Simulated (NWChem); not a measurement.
# C2H4AlCl (SMILES C=[CH][AlH][Cl]): HF/6-31G(d) (spherical functions), part 2 of 2

NWChem 7.3.0. Earlier steps stand in the parts before.

**3. The doublet cation: a geometry optimisation at UHF/6-31G(d) (spherical functions)**

Input file struct.nw:

```
echo
start struct
title "C2H4AlCl"
memory 2200 mb
charge 1

geometry noautosym
   C     -0.360500     1.303800    -0.310600
   C      0.455600     0.478900     0.350300
   Al     0.279600    -1.437300     0.212700
   Cl    -1.264200    -2.156100    -1.022900
   H     -1.156200     0.930300    -0.951000
   H     -0.276800     2.387000    -0.246600
   H      1.226800     0.936000     0.970800
   H      1.187800    -2.499800     0.941600
end

basis spherical bse
   * library 6-31G*
end

scf
   doublet
   uhf
   thresh 1e-07
   maxiter 80
   print low
end

driver
   maxiter 60
end

freq
   temp 3 298.15 600 900
end

task scf optimize
task scf frequencies
```

Run with:

```
$ nwchem struct.nw > struct.out
```

What it wrote:

```text
============================== echo of input deck ==============================
echo
start struct
title "C2H4AlCl"
memory 2200 mb
charge 1

geometry noautosym
   C     -0.360500     1.303800    -0.310600
   C      0.455600     0.478900     0.350300
   Al     0.279600    -1.437300     0.212700
[... 4 lines of this table left out ...]
   H      1.187800    -2.499800     0.941600
end

basis spherical bse
   * library 6-31G*
end

scf
   doublet
   uhf
   thresh 1e-07
   maxiter 80
   print low
end

driver
   maxiter 60
end

freq
   temp 3 298.15 600 900
end

task scf optimize
task scf frequencies
================================================================================

             Northwest Computational Chemistry Package (NWChem) 7.3.0
             --------------------------------------------------------

           Job information
           ---------------

    nwchem branch   = 7.3.0
    use scalapack   = T
    input           = struct.nw
    prefix          = struct.
    data base       = ./struct.db
    status          = startup
    nproc           =        1

           Memory information
           ------------------

    heap     =     72089600 doubles =      550.0 Mbytes
    stack    =     72089597 doubles =      550.0 Mbytes
    global   =    144179200 doubles =     1100.0 Mbytes (distinct from heap & stack)
    total    =    288358397 doubles =     2200.0 Mbytes
    verify   = yes
    hardfail = no

           Directory information
           ---------------------

  0 permanent = .
  0 scratch   = .

                                NWChem Input Module
                                -------------------

                                     C2H4AlCl
                                     --------

 Scaling coordinates for geometry "geometry" by  1.889725989
 (inverse scale =  0.529177249)

          ------
          auto-z
          ------
  no constraints, skipping    0.0000000000000000
  no constraints, skipping    0.0000000000000000

                             Geometry "geometry" -> ""
                             -------------------------

 Output coordinates in angstroms (scale by  1.889725989 to convert to a.u.)

  No.       Tag          Charge          X              Y              Z
 ---- ---------------- ---------- -------------- -------------- --------------
    1 C                    6.0000    -0.00605652     2.23616739    -0.01340000
    2 C                    6.0000     0.81004348     1.41126739     0.64750000
    3 Al                  13.0000     0.63404348    -0.50493261     0.50990000
[... 4 lines of this table left out ...]
    8 H                    1.0000     1.54224348    -1.56743261     1.23880000

      Atomic Mass
      -----------

      C                 12.000000
      Al                26.981540
      Cl                34.968850
      H                  1.007825

 Effective nuclear repulsion energy (a.u.)     172.9576829720

            Nuclear Dipole moment (a.u.)
            ----------------------------
        X                 Y               Z
 ---------------- ---------------- ----------------
     0.0000000000     0.0000000000     0.0000000000

                                Z-matrix (autoz)
                                --------

 Units are Angstrom for bonds and degrees for angles

      Type          Name      I     J     K     L     M      Value
      ----------- --------  ----- ----- ----- ----- ----- ----------
    1 Stretch                  1     2                       1.33539
    2 Stretch                  1     5                       1.08754
    3 Stretch                  1     6                       1.08831
    4 Stretch                  2     3                       1.92918
    5 Stretch                  2     7                       1.09028
    6 Stretch                  3     4                       2.10397
    7 Stretch                  3     8                       1.57640
    8 Bend                     1     2     3               121.50092
    9 Bend                     1     2     7               117.06255
   10 Bend                     2     1     5               121.76356
   11 Bend                     2     1     6               122.59621
   12 Bend                     2     3     4               116.62629
   13 Bend                     2     3     8               125.72749
   14 Bend                     3     2     7               121.43652
   15 Bend                     4     3     8               117.64622
   16 Bend                     5     1     6               115.64023
   17 Torsion                  1     2     3     4          -0.21914
   18 Torsion                  1     2     3     8         179.75876
   19 Torsion                  3     2     1     5           0.05819
   20 Torsion                  3     2     1     6        -179.94975
   21 Torsion                  4     3     2     7         179.83490
   22 Torsion                  5     1     2     7        -179.99359
   23 Torsion                  6     1     2     7          -0.00153
   24 Torsion                  7     2     3     8          -0.18719

            XYZ format geometry
            -------------------
     8
 geometry
 C                    -0.00605652     2.23616739    -0.01340000
 C                     0.81004348     1.41126739     0.64750000
 Al                    0.63404348    -0.50493261     0.50990000
[... 4 lines of this table left out ...]
 H                     1.54224348    -1.56743261     1.23880000

[... 179 lines left out ...]
@    0    -779.16504505  0.0D+00  0.09403  0.02154  0.00000  0.00000    107.0
[... 113 lines left out ...]
  The SCF is already converged
[... 79 lines left out ...]
 new step= 2.15                   predicted energy=   -779.180952
[... 136 lines left out ...]
         Total SCF energy =   -779.181415625737
[... 80 lines left out ...]
      One electron energy =  -1407.133529908404
[... 80 lines left out ...]
     step= 1.00 grad=-6.6D-05 hess= 2.2D-05 energy=   -779.181537 mode=downhill
[... 130 lines left out ...]
       Final UHF  results
[... 78 lines left out ...]
         Total SCF energy =   -779.181554586023
[... 73 lines left out ...]
 Nuclear repulsion energy =    170.456265127314
[... 99 lines left out ...]
@    6    -779.18155777 -3.2D-06  0.00016  0.00006  0.00465  0.01092    220.8
[... 115 lines left out ...]
       Final UHF  results
[... 74 lines left out ...]
      Two electron energy =    456.892980266619
[... 76 lines left out ...]
 Nuclear repulsion energy =    170.484995755093
[... 121 lines left out ...]
            Nuclear Dipole moment (a.u.)
[... 105 lines left out ...]
      One electron energy =  -1405.516094664555
[... 76 lines left out ...]
      Two electron energy =    456.915882896181
[... 81 lines left out ...]
 new step= 2.41                   predicted energy=   -779.181636
[... 136 lines left out ...]
         Total SCF energy =   -779.181650278431
[... 80 lines left out ...]
      One electron energy =  -1406.191923123750
[... 86 lines left out ...]
     step= 1.00 grad=-2.1D-04 hess= 5.7D-05 energy=   -779.181822 mode=downhill
[... 140 lines left out ...]
       Final UHF  results
[... 82 lines left out ...]
         Total SCF energy =   -779.182272700543
[... 77 lines left out ...]
 Nuclear repulsion energy =    170.352028263644
[... 103 lines left out ...]
@   15    -779.18252798 -2.6D-04  0.00164  0.00089  0.02854  0.06063    431.1
[... 124 lines left out ...]
       Final UHF  results
[... 80 lines left out ...]
      Two electron energy =    456.921052879147
[... 80 lines left out ...]
 Nuclear repulsion energy =    171.445151846624
[... 122 lines left out ...]
            Nuclear Dipole moment (a.u.)
[... 107 lines left out ...]
      One electron energy =  -1406.217628475585
[... 80 lines left out ...]
      Two electron energy =    456.822098795759
[... 85 lines left out ...]
 new step= 0.80                   predicted energy=   -779.186345
[... 142 lines left out ...]
         Total SCF energy =   -779.186347773361
[... 80 lines left out ...]
      One electron energy =  -1407.024267649004
[... 85 lines left out ...]
     step= 1.00 grad=-2.0D-06 hess= 6.2D-07 energy=   -779.186350 mode=downhill
[... 134 lines left out ...]
       Final UHF  results
[... 82 lines left out ...]
         Total SCF energy =   -779.186351593696
[... 73 lines left out ...]
 Nuclear repulsion energy =    170.873186173667
[... 103 lines left out ...]
@   24    -779.18635313 -1.5D-06  0.00030  0.00011  0.00406  0.00997    628.4
[... 120 lines left out ...]
       Final UHF  results
[... 79 lines left out ...]
      Two electron energy =    457.206143011418
[... 80 lines left out ...]
 Nuclear repulsion energy =    170.909197012569
[... 121 lines left out ...]
            Nuclear Dipole moment (a.u.)
[... 100 lines left out ...]
      One electron energy =  -1407.318720510995
[... 103 lines left out ...]
      Optimization converged
[... 152 lines left out ...]
 stpr_wrt_fd_dipole: overwrite of existing file./struct.fd_ddipole
[... 45 lines left out ...]
 d_dipole_x/<atom=   2,y> =     0.1088     [    0.5225]
[... 8 lines left out ...]
 d_dipole_x/<atom=   5,y> =    -0.0308     [   -0.1478]
[... 8 lines left out ...]
 d_dipole_x/<atom=   8,y> =    -0.0615     [   -0.2953]
[... 9 lines left out ...]
 d_dipole_y/<atom=   3,x> =     0.2498     [    1.2000]
[... 8 lines left out ...]
 d_dipole_y/<atom=   6,x> =    -0.0162     [   -0.0780]
[... 9 lines left out ...]
 Z vector of derivative dipole (au) [debye/angstrom]
[... 8 lines left out ...]
 d_dipole_z/<atom=   3,z> =     1.3373     [    6.4231]
[... 8 lines left out ...]
 d_dipole_z/<atom=   6,z> =     0.1667     [    0.8009]
[... 122 lines left out ...]
          MASS-WEIGHTED PROJECTED HESSIAN (Hartree/Bohr/Bohr/Kamu)
[... 2 lines left out ...]
               1            2            3            4            5            6            7            8            9           10
   ----- ----- ----- ----- -----
    1    4.68352D+01
    2    7.35532D+00  5.10711D+01
    3    2.06272D+01 -1.46052D+01  3.67022D+01
    4   -1.27028D+01  7.45786D+00 -1.04885D+01  2.57769D+01
[... 19 lines of this table left out ...]
   24    8.95486D-03  1.42205D-01 -2.74277D-01  1.24452D-01 -1.07878D+00  1.51169D+00 -8.87326D+00  5.53243D+00 -6.98231D+00 -7.25278D-01

              11           12           13           14           15           16           17           18           19           20
   ----- ----- ----- ----- -----
   11    7.92052D-01
   12    8.55076D-01  1.66855D+00
   13   -1.76107D-01 -5.91395D-02  2.98063D+02
   14    1.79642D-02 -4.39427D-02  7.08971D+01  7.29325D+01
[... 9 lines of this table left out ...]
   24    1.61974D-01  3.51532D-01 -1.20450D-01 -1.10810D-01  1.88645D-01  3.61219D-02 -1.09412D-01  7.45039D-03 -7.22749D-02  1.69217D+00

              21           22           23           24
   ----- ----- ----- ----- -----
   21    2.31723D+02
   22    3.79047D-01  1.12298D+02
   23    1.39944D-01 -6.26126D+01  5.21889D+01
   24   -3.85888D-01  4.98802D+01 -2.78200D+01  2.99769D+01

 center of mass
 --------------
 x =  -0.15610731 y =  -0.22576170 z =   0.02665363

 moments of inertia (a.u.)
 ------------------
         705.776408756337        -142.503288412973        -142.983387589464
        -142.503288412973         314.807837992335        -102.210756545543
        -142.983387589464        -102.210756545543         803.868041937897

 Rotational Constants
 --------------------
 A=   0.259429 cm-1  (  0.373252 K)
 B=   0.087702 cm-1  (  0.126180 K)
 C=   0.066447 cm-1  (  0.095601 K)

 Temperature                      =   298.15K
 frequency scaling parameter      =   1.0000

 Zero-Point correction to Energy  =   32.410 kcal/mol  (  0.051648 au)
 Thermal correction to Energy     =   36.161 kcal/mol  (  0.057626 au)
 Thermal correction to Enthalpy   =   36.753 kcal/mol  (  0.058569 au)

 Total Entropy                    =   78.098 cal/mol-K
   - Translational                =   39.386 cal/mol-K (mol. weight =  89.9817)
   - Rotational                   =   26.458 cal/mol-K (symmetry #  =        1)
   - Vibrational                  =   12.254 cal/mol-K

 Cv (constant volume heat capacity) =   18.986 cal/mol-K
   - Translational                  =    2.979 cal/mol-K
   - Rotational                     =    2.979 cal/mol-K
   - Vibrational                    =   13.027 cal/mol-K

 Temperature                      =   600.00K
 frequency scaling parameter      =   1.0000

 Zero-Point correction to Energy  =   32.410 kcal/mol  (  0.051648 au)
 Thermal correction to Energy     =   43.245 kcal/mol  (  0.068915 au)
 Thermal correction to Enthalpy   =   44.436 kcal/mol  (  0.070814 au)

 Total Entropy                    =   95.570 cal/mol-K
   - Translational                =   42.858 cal/mol-K (mol. weight =  89.9817)
   - Rotational                   =   28.542 cal/mol-K (symmetry #  =        1)
   - Vibrational                  =   24.170 cal/mol-K

 Cv (constant volume heat capacity) =   27.073 cal/mol-K
   - Translational                  =    2.979 cal/mol-K
   - Rotational                     =    2.979 cal/mol-K
   - Vibrational                    =   21.114 cal/mol-K

 Temperature                      =   900.00K
 frequency scaling parameter      =   1.0000

 Zero-Point correction to Energy  =   32.410 kcal/mol  (  0.051648 au)
 Thermal correction to Energy     =   52.091 kcal/mol  (  0.083012 au)
 Thermal correction to Enthalpy   =   53.879 kcal/mol  (  0.085861 au)

 Total Entropy                    =  108.271 cal/mol-K
   - Translational                =   44.872 cal/mol-K (mol. weight =  89.9817)
   - Rotational                   =   29.750 cal/mol-K (symmetry #  =        1)
   - Vibrational                  =   33.649 cal/mol-K

 Cv (constant volume heat capacity) =   31.536 cal/mol-K
   - Translational                  =    2.979 cal/mol-K
   - Rotational                     =    2.979 cal/mol-K
   - Vibrational                    =   25.578 cal/mol-K

          -------------------------------------------------
          NORMAL MODE EIGENVECTORS IN CARTESIAN COORDINATES
          -------------------------------------------------
             (Projected Frequencies expressed in cm-1)

                    1           2           3           4           5           6

 P.Frequency       -0.00       -0.00       -0.00        0.00        0.00        0.00

           1    -0.05675     0.03221    -0.00354     0.02380    -0.05794     0.18042
[... 22 lines of this table left out ...]
          24    -0.06015     0.28151    -0.02051     0.08088    -0.00070     0.01886

                    7           8           9          10          11          12

 P.Frequency       72.94      121.34      268.25      407.53      465.23      503.89

           1     0.10557     0.04949    -0.03475     0.00604    -0.01474    -0.00918
[... 22 lines of this table left out ...]
          24    -0.18499     0.06507     0.23066    -0.32764    -0.64848     0.23152

                   13          14          15          16          17          18

 P.Frequency      586.34      651.57      919.21     1039.40     1117.60     1279.98

           1     0.00664    -0.00162    -0.04881    -0.04339     0.08966    -0.00231
[... 22 lines of this table left out ...]
          24     0.21926    -0.21762     0.03835     0.01600     0.03725    -0.02434

                   19          20          21          22          23          24

 P.Frequency     1393.00     1633.98     2185.17     3305.47     3311.38     3419.49

           1    -0.07244     0.06337     0.00052    -0.00482     0.01869    -0.07385
[... 22 lines of this table left out ...]
          24     0.01789    -0.00934     0.35968     0.00034    -0.00012    -0.00020

 ----------------------------------------------------------------------------
 Normal Eigenvalue ||    Projected Derivative Dipole Moments (debye/angs)
  Mode   [cm**-1]  ||      [d/dqX]             [d/dqY]           [d/dqZ]
 ------ ---------- || ------------------ ------------------ -----------------
    1       -0.000 ||      -0.154               0.072             0.618
    2       -0.000 ||      -0.188               0.021             0.282
    3       -0.000 ||       0.136               0.042             0.014
[... 20 lines of this table left out ...]
   24     3419.486 ||       0.558               0.368             0.207
 ----------------------------------------------------------------------------

 ----------------------------------------------------------------------------
 Normal Eigenvalue ||           Projected Infra Red Intensities
  Mode   [cm**-1]  || [atomic units] [(debye/angs)**2] [(KM/mol)] [arbitrary]
 ------ ---------- || -------------- ----------------- ---------- -----------
    1       -0.000 ||    0.017800           0.411        17.353       3.970
    2       -0.000 ||    0.004994           0.115         4.868       1.114
    3       -0.000 ||    0.000891           0.021         0.868       0.199
[... 20 lines of this table left out ...]
   24     3419.486 ||    0.021242           0.490        20.708       4.737
 ----------------------------------------------------------------------------

 vib:animation  F

 Task  times  cpu:       26.6s     wall:       26.6s
 Total times  cpu:      724.4s     wall:      724.4s
```

Run time: 12 min. Hardware: 1 thread of AMD EPYC 9R45 (Zen 5), shared host; peak memory 0.15 GiB.

Step by step:

```tsv
step	energy from the first frame kept (eV)
0	0.0000
2	-0.4354
4	-0.4489
6	-0.4493
8	-0.4494
10	-0.4511
12	-0.4523
14	-0.4688
16	-0.5116
18	-0.5736
20	-0.5796
22	-0.5797
24	-0.5798
26	-0.5804
28	-0.5805
```

After the run. Bond lengths: C1–C2 1.373 Å, C2–Al3 2.084 Å, Al3–Cl4 2.060 Å, C1–H5 1.078 Å, C1–H6 1.080 Å, C2–H7 1.083 Å, Al3–H8 1.548 Å. Angles: C1–C2–Al3 122.9°, C2–Al3–Cl4 109.1°, C1–C2–H7 118.8°, Al3–C2–H7 117.7°, C2–C1–H5 121.7°, C2–C1–H6 121.0°, C2–Al3–H8 116.1°, Cl4–Al3–H8 134.8°, H5–C1–H6 117.2°.

**4. What came out**

What follows sums up all 2 parts.

At HF/6-31G* (spherical functions):

```
                                                                   quantity             value
                                  run 1, HF/6-31G*: total energy at the end     -779.49675 Eh
                               run 1, HF/6-31G*: lowest harmonic wavenumber          112 cm⁻¹
                              run 1, HF/6-31G*: highest harmonic wavenumber         3383 cm⁻¹
                                        run 1, HF/6-31G*: zero-point energy      141.4 kJ/mol
run 1, HF/6-31G*: ideal-gas entropy at 298.15 K (symmetry number 1 as used)  76.2 cal/(mol K)
                                    doublet cation: total energy at the end     -779.18638 Eh
                                                       doublet cation: ⟨S²⟩             0.789
                                 doublet cation: lowest harmonic wavenumber           73 cm⁻¹
                                doublet cation: highest harmonic wavenumber         3419 cm⁻¹
                                          doublet cation: zero-point energy      135.6 kJ/mol
    adiabatic ionisation energy (to the doublet cation, no zero-point term)          8.446 eV
```

In words: The adiabatic ionisation energy (to the doublet cation, no zero-point term) is 8.45 eV (195 kcal/mol). All 18 modes (run 1, HF/6-31G*) are real, so the shape is a minimum at this level. The optimisation (run 1, HF/6-31G*) took 6 steps and changed the energy by -0.011 eV. All 18 modes (doublet cation) are real, so the shape is a minimum at this level. The optimisation (doublet cation) took 29 steps and changed the energy by -0.580 eV.
